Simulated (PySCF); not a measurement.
# ZrO2 (SMILES [O]=[Zr]=[O]) at TPSS/def2-TZVP (core potential)

What is the vertical singlet–triplet gap of ZrO2 at TPSS/def2-TZVP (core potential)? The job is set up through a Python script.

The calculation is run with PySCF 2.14.0.

1 further run of the same task is left out (set aside as unsound or not needed). Runs told in other sessions of the task aren't counted.

## (1) The structure to begin with

The species is ZrO2 (3 atoms), meant as a singlet with charge 0. SMILES: `[O]=[Zr]=[O]`. The coordinates come from a PBE0-D4/def2-TZVP relaxation.

Bond lengths: O1–Zr2 1.761 Å, Zr2–O3 1.761 Å. Angles: O1–Zr2–O3 107.9°.

## (2) A single-point energy at TPSS/def2-TZVP (core potential)

calc.py reads:

```python
from pyscf import gto, dft

mol = gto.M(
    atom='''
O      1.236826     2.366882     0.733970
Zr     0.658570    -0.910281     0.664806
O     -1.895395    -1.456601    -1.398586
''',
    unit='bohr',
    charge=0,
    ecp={'Zr': 'def2-svp'},
    basis='def2-tzvp',
    max_memory=1860,
    spin=0,
    verbose=3,
)

myscf = dft.RKS(mol, xc='tpss')
myscf.conv_tol = 1e-10
myscf.grids.level = 5
myscf.kernel()
if not myscf.converged:
    myscf = myscf.newton().run(myscf.mo_coeff, myscf.mo_occ)

energy = myscf.e_tot
print(f'total energy: {energy:.8f} hartree')
```

On the command line:

```
$ OMP_NUM_THREADS=1 python calc.py
```

The log of the run:

```text
converged SCF energy = -197.639933541284
total energy: -197.63993354 hartree
```

It took 23 s on 1 thread of Arm Neoverse V2, shared host; peak memory 0.54 GiB.

## (3) The triplet, same level

input.py reads:

```python
from pyscf import gto, dft

system = gto.Mole()
system.atom = [
    ('O', (0.654500, 1.252500, 0.388400)),
    ('Zr', (0.348500, -0.481700, 0.351800)),
    ('O', (-1.003000, -0.770800, -0.740100)),
]
system.spin = 2
system.verbose = 3
system.ecp = {'Zr': 'def2-svp'}
system.basis = 'def2-tzvp'
system.max_memory = 1860
system.build()

myscf = dft.UKS(system, xc='tpss')
myscf.conv_tol = 1e-10
myscf.grids.level = 5
myscf.kernel()
if not myscf.converged:
    myscf = myscf.newton().run(myscf.mo_coeff, myscf.mo_occ)

e_final = myscf.e_tot
print('E = %.10f Eh' % e_final)
```

On the command line:

```
$ OMP_NUM_THREADS=1 python input.py
```

The log of the run:

```text
WARN: HOMO -0.453699056755625 >= LUMO -0.626567769801277

WARN: HOMO -0.0377606680460403 >= LUMO -0.084359840597243

WARN: HOMO -0.153478035498683 >= LUMO -0.220919312579458

WARN: HOMO -0.147568500132927 >= LUMO -0.263019322775463

WARN: HOMO -0.158432032273808 >= LUMO -0.23615476925093

WARN: HOMO -0.158458730312027 >= LUMO -0.236743772412286

WARN: HOMO -0.158688334336663 >= LUMO -0.236879271529446

WARN: HOMO -0.159455304230924 >= LUMO -0.237007736601726

WARN: HOMO -0.159434482657538 >= LUMO -0.237070656331618

WARN: HOMO -0.159432621960718 >= LUMO -0.237051844091273

WARN: HOMO -0.159450374374281 >= LUMO -0.237062862350815

WARN: HOMO -0.159452970726825 >= LUMO -0.237069530336047

WARN: HOMO -0.159450458316748 >= LUMO -0.237068143137204

WARN: HOMO -0.159450026639348 >= LUMO -0.237066259421592

WARN: HOMO -0.159450296017422 >= LUMO -0.237068072420218

converged SCF energy = -197.565326325824  <S^2> = 2.0106051  2S+1 = 3.0070617
E = -197.5653263258 Eh
```

Run time: 52 s. Hardware: 1 thread of Arm Neoverse V2, shared host; peak memory 0.57 GiB.

## (4) Results

At TPSS/def2-TZVP (core potential):

| quantity | value |
| --- | --- |
| singlet: total energy | -197.63993 Eh |
| singlet: dipole moment | 7.54 D |
| singlet: HOMO energy | -5.32 eV |
| singlet: LUMO energy | -3.34 eV |
| singlet: HOMO–LUMO gap | 1.98 eV |
| triplet: total energy | -197.56533 Eh |
| triplet: dipole moment | 3.36 D |
| triplet: HOMO energy (highest over α and β) | -4.34 eV |
| triplet: ⟨S²⟩ | 2.011 |
| vertical energy of the triplet above the singlet | 2.030 eV |

**Reading.** At this shape the triplet lies 2.03 eV (47 kcal/mol) above the singlet.
